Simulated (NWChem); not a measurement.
System: CH₃BCl₂; SMILES ClB(C)Cl

```xyz
7

B     -0.3299     0.0083    -0.0196
Cl     0.6030     1.4867    -0.1866
Cl     0.5587    -1.4912     0.1943
C     -1.8868     0.0322    -0.0116
H     -2.3253    -0.9132    -0.3607
H     -2.2994     0.8756    -0.5829
H     -2.2102     0.1669     1.0374
```
Atoms are numbered in this order, from 1.

Program: NWChem. Pople sets run with spherical d functions. Structure relaxed at the PBE0/def2-SVP level. GIAO values for the isolated, static molecule; σ is the absolute isotropic shielding, δ = σ(reference) − σ with the isolated reference molecule computed at the same levels (11B: boron trifluoride, 13C: tetramethylsilane, 1H: tetramethylsilane).

For level KT2/pcSseg-1:

| Quantity | Result |
|---|---|
| δ B1 (ppm) | 50.1 |
| σ Cl2 (ppm) | 646.3 |
| δ C4 (ppm) | 16.1 |
| δ H5 (rotor mean) (ppm) | 1.15 |

Q: What are these values for level B3LYP/6-31G*?

A: The δ B1 (ppm) is 54.2, the σ Cl2 (ppm) is 690.8 and the δ C4 (ppm) comes out as 14.1. The δ H5 (rotor mean) (ppm) is 0.97.
